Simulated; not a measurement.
# Rb3As4: from a guess to a relaxed structure, part 2 of 2

Aim: relax a trial structure of Rb3As4 and see where it ends.

DFT PBE, scalar-relativistic, plane waves, PAW.

## 4. A run with other settings

The input, input.yaml:

```yaml
crystal:
  lattice:
    - [7.0583205487, 0.0, 0.0]
    - [0.0, 7.0583205487, 0.0]
    - [0.0, 0.0, 4.9578023771]
  atoms:
    - { symbol: Rb, position: [0.0, 0.0, 0.0] }
    - { symbol: Rb, position: [0.0, 0.5, 0.0] }
    - { symbol: Rb, position: [0.5, 0.0, 0.0] }
    - { symbol: As, position: [0.3248946259, 0.3248946259, 0.5] }
    - { symbol: As, position: [0.3248946259, 0.6751053741, 0.5] }
    - { symbol: As, position: [0.6751053741, 0.3248946259, 0.5] }
    - { symbol: As, position: [0.6751053741, 0.6751053741, 0.5] }
basis:
  ecutwfc: 30
kpoints:
  mp_grid: { grid: [6, 6, 10] }
hamiltonian:
  xc: pbe
scf:
  occupations: { method: gaussian, width: 0.1 }
  max_iter: 50
output:
  forces: true
  eigenvalues: true
  stress: true
```

Launch:

```console
dft run input.yaml --threads 1 --pin off --max-ram 2560MiB --backend cpu --events-out ev --progress --plain --runs-dir out
```

The program printed (excerpt; [...] marks lines left out):

```text
Warning: basis.ecutwfc = 30 eV is below the records' recommended 420 eV, and the density's cutoff is lower with it unless basis.ecutrho_ratio is high enough to keep the records' density cutoff: compare with a run at a higher cutoff
Warning: RAYON_NUM_THREADS=1 ignored (pool sized by the plan → 1); use --threads N
[...]
Pseudopotentials: kind: paw
Pseudopotential: Rb, paw, valence charge 9, recommended cutoff 420 eV (normal), Rb.paw
Pseudopotential: As, paw, valence charge 15, recommended cutoff 420 eV (normal), As.paw
Functional definition: PBE
[...]
Crystal: 7 atoms, lattice volume = 246.997 Å³
Basis set: ecut = 30 eV, 81 PW (Γ), exchange–correlation on 30×30×18 points (8 copies of the dense FFT grid, shifted against one another)
Bands: 53, of which v1, the nominal top of the filled ones, is band 44 counted from 1 (43 counted from 0)
Symmetry: 16 space group operations
Space group: P4/mmm (ITA 123), of the structure as read, at distance tolerance 6.3e-5 Å
k-points: 60 of 360
[...]
the search or the solves at the SCF's close seem to have found levels that the self-consistency loop had missed (the run counts 8). By its estimate they hold under 1e-12 electrons; where the run keeps them, the occupations were computed again with them
[...]
SCF converged after 11 iterations
Free energy (F): -22284.308664 eV
[...]
E sigma→0 (E₀):  -22284.298917 eV
Entropy (-TS):   -0.019495 eV (-2.785 meV/atom)
Fermi energy:    17.303115 eV
[...]
--- Forces (eV/Å), atoms counted from 1 ---
  atom   1  Rb     0.00000000     0.00000000     0.00000000
  atom   2  Rb    -0.00000000    -0.00000000     0.00000000
  atom   3  Rb     0.00000000     0.00000000     0.00000000
  atom   4  As  -150.79541155  -150.79541155     0.00000000
  atom   5  As  -150.79541155   150.79541155     0.00000000
  atom   6  As   150.79541155  -150.79541155     0.00000000
  atom   7  As   150.79541155   150.79541155     0.00000000
[...]
--- Stress (GPa, compression-positive) ---
    -1250.597290       0.000000       0.000000
        0.000000   -1250.597290       0.000000
        0.000000       0.000000   -1812.546274
  P = ⅓ Tr σ = -1437.9136 GPa (-14379.136 kbar)
--- Band table (eV; the first three rows and the last of 60) ---
[...]
```

Run time: 4.5 s. Hardware: 1 thread of Intel Xeon at 2.70GHz, shared host; peak memory 0.31 GiB.

## 5. A look at that input

The run converged and reported no error, with warnings (cutoff below recommended). It gives a pressure of -1438 GPa and a largest force of 213.3 eV/Å, far from the sound run.

The suspect setting: basis.ecutwfc is 30. The basis cutoff is far too low: the plane waves can't represent the orbitals near the cores. The potentials' recommended cutoff is 420 eV.

The way back: set basis.ecutwfc to 420.

```
    run     ending    energy change  pressure (GPa)  gap (eV)  force (eV/Å)  cycles    time
 step 3  converged                0             0.0      0.00          0.00       -  28 min
altered  converged  +991.99 eV/atom         -1437.9      0.00        213.26      11   4.5 s
```

Changing the cutoff moves the energy by +991.99 eV/atom, and the pressure goes from 0.0 to -1437.9 GPa and the largest force goes from 0.00 to 213.26 eV/Å. The lower cutoff gives the higher energy: the smaller basis describes the state less well. The log warns that the cutoff is under what these potentials recommend, so the shift is basis error.

## 6. Second relaxation, mesh chosen anew

The input, input.yaml:

```yaml
crystal:
  lattice:
    - [7.0583205487, 0.0, 0.0]
    - [0.0, 7.0583205487, 0.0]
    - [0.0, 0.0, 4.9578023771]
  atoms:
    - { symbol: Rb, position: [0.0, 0.0, 0.0] }
    - { symbol: Rb, position: [0.0, 0.5, 0.0] }
    - { symbol: Rb, position: [0.5, 0.0, 0.0] }
    - { symbol: As, position: [0.3248946259, 0.3248946259, 0.5] }
    - { symbol: As, position: [0.3248946259, 0.6751053741, 0.5] }
    - { symbol: As, position: [0.6751053741, 0.3248946259, 0.5] }
    - { symbol: As, position: [0.6751053741, 0.6751053741, 0.5] }
basis:
  ecutwfc: 420
kpoints:
  mp_grid: { grid: [6, 6, 8] }
hamiltonian:
  xc: pbe
scf:
  occupations: { method: gaussian, width: 0.1 }
output:
  forces: true
  stress: true
  eigenvalues: true
relax:
  adjacent_minimum: "off"
  f_tol: 0.01
  max_steps: 80
  cell: { stress_tol: 0.05 }
```

Launch:

```console
dft run input.yaml --threads 1 --pin off --max-ram 2560MiB --backend cpu --events-out ev --progress --plain --runs-dir out
```

The program printed (excerpt; [...] marks lines left out):

```text
Warning: RAYON_NUM_THREADS=1 ignored (pool sized by the plan → 1); use --threads N
[...]
[... 4 set-up lines as earlier in the session ...]
[...]
Crystal: 7 atoms, lattice volume = 246.997 Å³
Basis set: ecut = 420 eV, 4861 PW (Γ), exchange–correlation on 96×96×72 points (8 copies of the dense FFT grid, shifted against one another)
Bands: 53, of which v1, the nominal top of the filled ones, is band 44 counted from 1 (43 counted from 0)
[... 2 set-up lines as earlier in the session ...]
k-points: 50 of 288
[...]
SCF iter   1: F=—  HF=-29228.237035 eV  |F-HF|=—  |Δ(HF+E_count)|=         —  Δρ=1.98e-3  dr2=1.61e-2  ethr=1.77e-3  ⟨swp⟩=8.9  Hψ=11290  notcnv=0  defer=1
[...]
--- Stress (GPa, compression-positive) ---
        0.017466       0.000000       0.000000
        0.000000       0.017466       0.000000
        0.000000       0.000000       0.005647
  P = ⅓ Tr σ = 0.0135 GPa (0.135 kbar)
--- Band table (eV; the first three rows and the last of 50) ---
[...]
--- Relaxed structure (1 steps of the walk, 1 accepted, 1 SCFs on fresh bases) ---
  F+E_penalty+E_count = -29228.23421158 eV   max|allowed force component| = 2.777e-4 eV/Å   (the final SCF, on the basis selected at the relaxed cell)
  cell:  # Å, volume = 246.9972 Å³
    - [7.0583205487, 0.0, 0.0]
    - [0.0, 7.0583205487, 0.0]
    - [0.0, 0.0, 4.9578023771]
  atoms:
    - { symbol: Rb, position: [0.0, 0.0, 0.0] }
    - { symbol: Rb, position: [0.0, 0.5, 0.0] }
    - { symbol: Rb, position: [0.5, 0.0, 0.0] }
    - { symbol: As, position: [0.3248946259, 0.3248946259, 0.5] }
    - { symbol: As, position: [0.3248946259, 0.6751053741000002, 0.5] }
    - { symbol: As, position: [0.6751053741000002, 0.3248946259, 0.5] }
    - { symbol: As, position: [0.6751053741000002, 0.6751053741000002, 0.5] }
```

It took 91 s on 1 thread of Intel Xeon at 2.70GHz, shared host; peak memory 0.76 GiB.

The steps of the relaxation:

| step | energy from step 1 (eV/cell) | largest force component (eV/Å) | pressure (GPa) | volume (Å³) |
| --- | --- | --- | --- | --- |
| 1 | 0.0000 | 0.0003 | 0.01 | 247.00 |
| 2 | 0.0000 | 0.0003 | 0.01 | 247.00 |

Step 1 is the start. Step 2 repeats the geometry before it on a plane-wave basis chosen anew for that cell, so its energy need not be comparable with the rows above.

|  | before | after | change |
| --- | --- | --- | --- |
| a (Å) | 7.058 | 7.058 | 0.0 % |
| b (Å) | 7.058 | 7.058 | 0.0 % |
| c (Å) | 4.958 | 4.958 | 0.0 % |
| volume (Å³/atom) | 35.29 | 35.29 | 0.0 % |
| shortest distance (Å) | 2.472 | 2.472 | 0.0 % |
| space group (0.01 Å) | P4/mmm | P4/mmm | same |

The run keeps the 16 symmetry operations of the start, so it could not have lowered the symmetry.

## 7. What came out

This closing draws on all 2 parts. Changes of volume or cell count from the first structure of part 1.

| quantity | value |
| --- | --- |
| symmetry at the end (tolerance 0.05 Å) | space group P4/mmm (No. 123) |
| conventional cell | a = 7.058 Å, b = 7.058 Å, c = 4.958 Å, α = 90.00°, β = 90.00°, γ = 90.00° |
| volume | 35.29 Å³/atom |
| energy over the elements | -0.23 eV/atom |
| gap on the mesh | none (metal) |

**Reading.** The space group P4/mmm (No. 123) is kept, and the volume per atom shrinks by 24.7 % from the first guess. A negative formation energy is needed for stability but isn't enough; other structures and compounds were not set against it here. No finished test with a distortion of lower symmetry is shown, so the end may be a saddle point.
